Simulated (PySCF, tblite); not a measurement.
# C₂H₁₂BN₃Si₂: geometry, infrared bands and NMR shifts

Aim: predict the infrared bands and NMR shifts of C₂H₁₂BN₃Si₂ (`[SiH3]N[Si@H]1NBCCN1`).

Computed with tblite 0.8.0 and PySCF 2.14.0, with density-fitted response routines of our own, on a single molecule in the gas phase. Atoms count from 0, in the outputs and in this text.

### 1 The starting structure

20 atoms, charge 0, multiplicity 1; geometry from: force field or distance geometry start.

Bonds of the start (Å): Si0–N1 1.79, N1–Si2 1.81, Si2–N3 1.79, N3–B4 1.53, B4–C5 1.60, C5–C6 1.54, C6–N7 1.46, N7–Si2 1.81, Si0–H8 1.47, Si0–H9 1.48, Si0–H10 1.48, N1–H11 1.05, Si2–H12 1.48, N3–H13 1.04, B4–H14 1.17, C5–H15 1.10, C5–H16 1.12, C6–H17 1.12, C6–H18 1.11, N7–H19 1.05.

### 2 Geometry optimisation with GFN2-xTB

Job settings and geometry (Å):

```
{"job": {"kind": "relax", "xc": "GFN2-xTB", "basis": "xTB"}, "charge": 0, "multiplicity": 1}
Si    -3.345300    -0.080000    -0.171600
N     -1.988300     1.078900    -0.121800
Si    -0.509600     0.150200     0.357000
N     -0.056200    -0.960400    -0.975300
B      1.389100    -1.382400    -0.703400
C      2.494500    -0.275000    -0.384500
C      2.091600     0.548800     0.847800
N      0.856200     1.299900     0.623300
H     -3.099500    -1.098700    -1.201400
H     -3.522600    -0.728400     1.143200
H     -4.589400     0.650300    -0.504600
H     -2.186500     1.735000     0.670800
H     -0.770700    -0.605100     1.599500
H     -0.052900    -0.408900    -1.851400
H      1.665800    -2.518300    -0.651200
H      2.615700     0.397500    -1.246900
H      3.469300    -0.777400    -0.182700
H      1.991800    -0.120000     1.744600
H      2.905200     1.272500     1.075500
H      0.636600     1.832100     1.496400
```

Run with:

```
$ OMP_NUM_THREADS=1 python probes_run.py task.json out
```

The driver reads the jobs from task.json and runs them one after another.

The program printed:

```text
step      E/eV     max force
  0    -651.04871    2.065
  1    -651.30470    1.423
  2    -651.47348    0.736
  3    -651.51749    0.674
  4    -651.56531    0.416
  5    -651.58806    0.560
  6    -651.63165    0.823
  7    -651.67386    0.709
  8    -651.70498    0.382
  9    -651.72306    0.344
 10    -651.74087    0.348
 11    -651.75903    0.452
 12    -651.77828    0.368
 13    -651.79465    0.325
 14    -651.80833    0.491
 15    -651.82833    0.658
 16    -651.86814    0.907
 17    -651.91854    1.884
 18    -651.97116    0.718
 19    -652.04369    0.707
 20    -652.08099    2.107
 21    -652.15412    0.741
 22    -652.19831    0.531
 23    -652.26542    1.404
 24    -652.29924    0.577
 25    -652.31595    0.481
 26    -652.38120    0.905
 27    -652.41562    0.513
 28    -652.45639    0.440
 29    -652.47866    0.454
 30    -652.50933    0.389
 31    -652.53154    0.440
 32    -652.55551    0.384
 33    -652.58036    0.345
 34    -652.60573    0.320
 35    -652.62568    0.289
 36    -652.63729    0.263
 37    -652.64592    0.207
 38    -652.65417    0.202
 39    -652.66942    0.204
 40    -652.67964    0.249
 41    -652.69046    0.215
 42    -652.69754    0.172
 43    -652.70338    0.128
 44    -652.70759    0.150
 45    -652.71110    0.136
 46    -652.71401    0.170
 47    -652.71660    0.098
 48    -652.71902    0.106
 49    -652.72123    0.113
 50    -652.72270    0.102
 51    -652.72378    0.065
 52    -652.72454    0.062
 53    -652.72532    0.050
 54    -652.72629    0.075
 55    -652.72754    0.088
 56    -652.72886    0.102
 57    -652.73020    0.091
 58    -652.73145    0.120
 59    -652.73294    0.083
 60    -652.73429    0.085
 61    -652.73564    0.076
 62    -652.73647    0.066
 63    -652.73743    0.074
 64    -652.73826    0.056
 65    -652.73921    0.056
 66    -652.73974    0.060
 67    -652.74037    0.067
 68    -652.74115    0.093
 69    -652.74218    0.071
 70    -652.74314    0.093
 71    -652.74389    0.058
 72    -652.74447    0.077
 73    -652.74523    0.087
 74    -652.74648    0.079
 75    -652.74772    0.075
 76    -652.74881    0.071
 77    -652.74975    0.060
 78    -652.75054    0.061
 79    -652.75129    0.063
 80    -652.75204    0.073
 81    -652.75282    0.080
 82    -652.75360    0.066
 83    -652.75443    0.073
 84    -652.75526    0.084
 85    -652.75633    0.080
 86    -652.75714    0.066
 87    -652.75761    0.046
 88    -652.75792    0.039
 89    -652.75828    0.037
 90    -652.75866    0.039
 91    -652.75901    0.040
 92    -652.75927    0.038
 93    -652.75945    0.029
 94    -652.75959    0.031
 95    -652.75971    0.024
 96    -652.75981    0.029
 97    -652.75992    0.027
 98    -652.76002    0.020
 99    -652.76011    0.019
100    -652.76021    0.020
101    -652.76031    0.023
102    -652.76042    0.023
103    -652.76050    0.018
104    -652.76055    0.016
105    -652.76060    0.018
106    -652.76065    0.019
107    -652.76071    0.017
108    -652.76077    0.020
109    -652.76081    0.020
110    -652.76086    0.019
111    -652.76093    0.019
112    -652.76101    0.019
113    -652.76107    0.017
114    -652.76112    0.014
115    -652.76117    0.016
116    -652.76122    0.018
117    -652.76128    0.017
118    -652.76132    0.011
119    -652.76136    0.013
120    -652.76138    0.012
121    -652.76140    0.010
```

Along the way: (not every step is listed)

```
step  energy from step 0 (eV)  largest force (eV/Å)
   0                   0.0000                2.0655
   1                  -0.2560                1.4231
   2                  -0.4248                0.7362
   3                  -0.4688                0.6740
   4                  -0.5166                0.4155
   5                  -0.5394                0.5596
   6                  -0.5829                0.8231
   7                  -0.6251                0.7092
   8                  -0.6563                0.3823
  18                  -0.9225                0.7184
  28                  -1.4077                0.4395
  38                  -1.6055                0.2024
  48                  -1.6703                0.1061
  58                  -1.6827                0.1197
  68                  -1.6924                0.0930
  78                  -1.7018                0.0606
  88                  -1.7092                0.0395
  98                  -1.7113                0.0203
 108                  -1.7121                0.0197
 116                  -1.7125                0.0181
 117                  -1.7126                0.0173
 118                  -1.7126                0.0114
 119                  -1.7126                0.0127
 120                  -1.7127                0.0122
 121                  -1.7127                0.0099
```

Close pairs (by a distance rule), those that changed most:

```
  bond  before (Å)  after (Å)  change (Å)
 N3–B4       1.530      1.392      -0.138
Si2–N7       1.805      1.713      -0.092
N1–Si2       1.811      1.729      -0.082
Si0–N1       1.785      1.723      -0.062
Si2–N3       1.793      1.743      -0.050
N1–H11       1.048      1.006      -0.042
N7–H19       1.046      1.008      -0.038
N3–H13       1.035      1.008      -0.027
```

The next job starts from the end point, and lists it.

### 3 Infrared spectrum with GFN2-xTB

Job settings and geometry (Å):

```
{"job": {"kind": "ir", "xc": "GFN2-xTB", "basis": "xTB"}, "charge": 0, "multiplicity": 1}
Si    -3.430451     0.108886    -0.248689
N     -1.885835     0.782753     0.111169
Si    -0.506186    -0.077932     0.697744
N      0.168075    -1.207806    -0.445734
B      1.475647    -1.197978    -0.921743
C      2.479919    -0.078745    -0.406901
C      2.120250     0.572939     0.927858
N      0.753002     1.064164     0.907951
H     -3.395851    -0.813256    -1.393607
H     -3.867366    -0.626557     0.936605
H     -4.300453     1.246462    -0.548472
H     -1.683373     1.672732    -0.312603
H     -0.945610    -0.863795     1.861038
H     -0.470012    -1.902783    -0.801864
H      1.815497    -1.984042    -1.727562
H      2.503640     0.705735    -1.170061
H      3.502124    -0.457237    -0.333814
H      2.266342    -0.158004     1.736278
H      2.789700     1.418073     1.122326
H      0.605793     1.807071     1.573106
```

The program printed:

```text
mode    cm-1     km/mol
  1      35.1      0.38
  2      67.0      0.28
  3      79.3      0.43
  4     131.1      0.29
  5     174.4      1.52
  6     204.5      6.27
  7     210.1      3.61
  8     274.8     16.49
  9     299.3     19.63
 10     354.0     73.34
 11     399.4     19.46
 12     503.1     54.75
 13     522.2     15.50
 14     570.4     52.46
 15     577.6     40.38
 16     627.3     41.44
 17     659.8     98.30
 18     704.4     74.73
 19     725.2    114.94
 20     751.1     79.96
 21     760.1    237.79
 22     778.7    282.45
 23     807.6    128.37
 24     815.9     95.50
 25     837.1    273.76
 26     843.7     52.39
 27     849.9    178.19
 28     976.6     26.37
 29     991.5    298.84
 30    1022.6     19.54
 31    1048.9     48.02
 32    1145.9     24.88
 33    1179.4     85.68
 34    1187.5    325.36
 35    1203.1      5.99
 36    1240.3     79.94
 37    1291.7     36.68
 38    1325.7     28.07
 39    1365.1    236.94
 40    1380.7    279.99
 41    1470.5      1.52
 42    1503.5      1.81
 43    2181.0    315.89
 44    2188.5    331.14
 45    2251.6    303.82
 46    2265.5    366.34
 47    2578.5    233.47
 48    2852.8     83.44
 49    2921.3     86.02
 50    2943.2     53.11
 51    2974.4     67.01
 52    3450.8      8.66
 53    3453.8      4.06
 54    3486.2      0.72
```

The strongest bands and the atoms that carry them (share of the mass-weighted mode):

```
cm⁻¹  km/mol                                 atoms
 779   282.4  Si2 22 %, H8 15 %, H9 12 %, H10 11 %
 992   298.8           N1 45 %, H11 31 %, Si2 12 %
1188   325.4                     H11 55 %, N1 27 %
1381   280.0  B4 33 %, N3 23 %, H18 15 %, H17 10 %
2181   315.9                               H8 88 %
2188   331.1                              H12 90 %
2252   303.8                              H10 96 %
2266   366.3                               H9 94 %
```

### 4 Nuclear shieldings: PBE0/pcSseg-1

Same as in step 3 but for these lines:

```diff
@@ -1,2 +1,2 @@
-{"job": {"kind": "ir", "xc": "GFN2-xTB", "basis": "xTB"}, "charge": 0, "multiplicity": 1}
+{"job": {"kind": "nmr", "xc": "PBE0", "basis": "pcSseg-1"}, "charge": 0, "multiplicity": 1}
 Si    -3.430451     0.108886    -0.248689
```

Method: GIAO PBE0/pcSseg-1 NMR shielding, non-relativistic, gas phase.

The program printed:

```text
coarse grid: 17136 points
cycle   1  E = -850.9065237417  dE =  8.823e-01  |g| = 6.731e-01  |ddm| = 4.034e+00
cycle   2  E = -850.8347191765  dE =  7.180e-02  |g| = 8.866e-01  |ddm| = 1.347e+00
cycle   3  E = -851.0064178785  dE = -1.717e-01  |g| = 7.431e-02  |ddm| = 8.619e-01
cycle   4  E = -851.0075526666  dE = -1.135e-03  |g| = 3.168e-02  |ddm| = 1.047e-01
cycle   5  E = -851.0077991775  dE = -2.465e-04  |g| = 6.787e-03  |ddm| = 3.310e-02
cycle   6  E = -851.0078087343  dE = -9.557e-06  |g| = 2.101e-03  |ddm| = 7.765e-03
final grid: 154920 points
cycle   7  E = -851.0441317670  dE = -3.279e-05  |g| = 9.858e-03  |ddm| = 2.692e-02
cycle   8  E = -851.0441141768  dE =  1.759e-05  |g| = 1.336e-02  |ddm| = 2.106e-02
cycle   9  E = -851.0441544745  dE = -4.030e-05  |g| = 8.064e-04  |ddm| = 1.204e-02
cycle  10  E = -851.0441546034  dE = -1.289e-07  |g| = 2.797e-04  |ddm| = 8.490e-04
cycle  11  E = -851.0441546202  dE = -1.676e-08  |g| = 4.145e-05  |ddm| = 2.337e-04
cycle  12  E = -851.0441546205  dE = -2.876e-10  |g| = 2.159e-05  |ddm| = 5.487e-05
converged SCF energy = -851.0441546205

GIAO shielding tensors (ppm)
atom      isotropic    diamagn.    paramagn.     s11        s22        s33       span
  0 Si     412.176     879.391    -467.215    367.586    398.128    470.815    103.228
  1 N      243.417     328.470     -85.052    215.017    228.806    286.428     71.411
  2 Si     385.738     882.887    -497.149    351.771    369.663    435.779     84.007
  3 N      127.219     328.071    -200.852      5.089    150.887    225.681    220.593
  4 B       55.411     192.158    -136.747     12.773     36.981    116.481    103.708
  5 C      161.770     250.100     -88.329    144.416    166.656    174.239     29.823
  6 C      144.264     242.948     -98.685    124.901    140.544    167.345     42.444
  7 N      230.898     323.847     -92.949    201.466    241.599    249.630     48.164
  8 H       26.922      29.097      -2.174     22.673     25.622     32.473      9.800
  9 H       26.972      28.597      -1.625     23.417     25.482     32.017      8.600
 10 H       27.024      27.787      -0.763     23.348     25.124     32.601      9.253
 11 H       31.268      34.988      -3.720     22.480     29.686     41.637     19.157
 12 H       26.425      31.253      -4.829     23.232     24.480     31.561      8.329
 13 H       26.975      32.912      -5.937     22.435     26.588     31.903      9.468
 14 H       26.254      29.720      -3.466     25.249     26.385     27.128      1.879
 15 H       30.511      30.744      -0.233     27.079     28.652     35.802      8.722
 16 H       30.521      29.068       1.453     25.960     28.223     37.381     11.421
 17 H       28.375      29.626      -1.250     23.020     27.745     34.361     11.341
 18 H       28.619      28.815      -0.196     22.854     27.905     35.097     12.242
 19 H       30.988      33.655      -2.667     22.414     29.404     41.146     18.732
```

Run time: 71 s. Hardware: 1 thread of Arm Neoverse N1, shared host; peak memory 0.93 GiB.

Shifts follow as δ = σ(reference) − σ, with reference shieldings (ppm) from runs at the same level and on the same kind of geometry: 1H TMS 31.72, 13C TMS 186.9, 29Si TMS 349.2, 15N NH3 267.7, 11B BF3·OEt2 100.1. The references are single molecules in the gas phase, so shifts against H2O, NH3, PH3, H3PO4 or CFCl3 are not on the usual liquid scales and can be off by tens of ppm. Atoms listed in one row are averaged.

```
      atoms                                                   environment  σ (ppm)  δ (ppm)  δ scaled to CDCl3
         C6                                           sp3 CH2 bonded to N    144.3     42.7               39.7
         C5                                           sp3 CH2 bonded to B    161.8     25.2               22.6
        H14      hydrogen on a boron bonded to C, N, in a 6-membered ring    26.25     5.46                  –
        H12     hydrogen on a silicon bonded to 3 N, in a 6-membered ring    26.42     5.29                  –
H8, H9, H10                             hydrogen on a silicon bonded to N    26.97     4.74                  –
        H13  hydrogen on a nitrogen bonded to B, Si, in a 6-membered ring    26.97     4.74                  –
        H17                            hydrogen on an sp3 CH2 bonded to N    28.38     3.34               3.26
        H18                            hydrogen on an sp3 CH2 bonded to N    28.62     3.10               3.03
        H15                            hydrogen on an sp3 CH2 bonded to B    30.51     1.21               1.24
        H16                            hydrogen on an sp3 CH2 bonded to B    30.52     1.20               1.23
        H19  hydrogen on a nitrogen bonded to C, Si, in a 6-membered ring    30.99     0.73                  –
        H11                         hydrogen on a nitrogen bonded to 2 Si    31.27     0.45                  –
        Si2                silicon bonded to 3 N, H, in a 6-membered ring    385.7    -36.6                  –
        Si0                                      silicon bonded to N, 3 H    412.2    -63.0                  –
         N3             nitrogen bonded to B, Si, H, in a 6-membered ring    127.2    140.5                  –
         N7             nitrogen bonded to C, Si, H, in a 6-membered ring    230.9     36.8                  –
         N1                                    nitrogen bonded to 2 Si, H    243.4     24.3                  –
         B4                 boron bonded to C, N, H, in a 6-membered ring     55.4     44.7                  –
```

The scaled column applies a straight-line fit of computed shieldings to shifts measured in CDCl3 (root-mean-square error 0.16 ppm for H, 1.9 ppm for C).

Charges from the same density, by scheme (e):

```
atoms  Mulliken    IAO  Hirshfeld  ESP fit
  Si0      0.60   0.75       0.35     0.53
   N1     -0.83  -0.95      -0.33    -0.81
  Si2      1.06   1.24       0.44     0.83
   N3     -0.66  -0.66      -0.26    -0.70
   B4      0.34   0.13       0.14     0.40
   C5     -0.45  -0.41      -0.15    -0.23
   C6     -0.04  -0.13      -0.02     0.24
   N7     -0.67  -0.69      -0.25    -0.76
```

Mayer bond orders: Si0–N1 0.98, N1–Si2 0.97, Si2–N3 0.88, N3–B4 1.32, B4–C5 0.97, C5–C6 1.05, C6–N7 0.96, N7–Si2 1.00.

Ring of atoms Si2, N3, B4, C5, C6, N7: NICS(0) -0.9, NICS(1) -1.1, NICS(1)zz 3.7 ppm (means of both faces).

### 5 Results

| quantity | value |
| --- | --- |
| strongest single infrared mode (GFN2-xTB) | 2266 cm⁻¹, 366 km/mol |
| zero-point energy (GFN2-xTB) | 93.6 kcal/mol |
| 13C shifts against TMS (PBE0/pcSseg-1) | 42.7, 25.2 ppm |
| 1H shifts against TMS (PBE0/pcSseg-1, means over atoms taken as alike) | 5.46, 5.29, 4.74, 4.74, 3.34, 3.10, 1.21, 1.20, 0.73, 0.45 ppm |
| 29Si shifts against TMS (PBE0/pcSseg-1) | -36.6, -63.0 ppm |
| 15N shifts against NH3 (PBE0/pcSseg-1) | 140.5, 36.8, 24.3 ppm |
| 11B shifts against BF3·OEt2 (PBE0/pcSseg-1) | 44.7 ppm |

**Reading.** Over 121 steps the energy fell by 1.713 eV; of the close pairs, N3–B4 changed most, 1.530 to 1.392 Å. No mode is imaginary among the 54: a minimum at this level. The strongest single mode, at 2266 cm⁻¹, moves mainly H9. GFN2-xTB is a fitted tight-binding method: band positions and strengths are rough. Its intensities can rank the bands wrongly. The most deshielded carbon is C6 (sp3 CH2 bonded to N), at 42.7 ppm: deshielded by the electronegative neighbour. At PBE0/pcSseg-1: Shielding is most anisotropic at N3 (span 221 ppm, paramagnetic term -201 ppm).
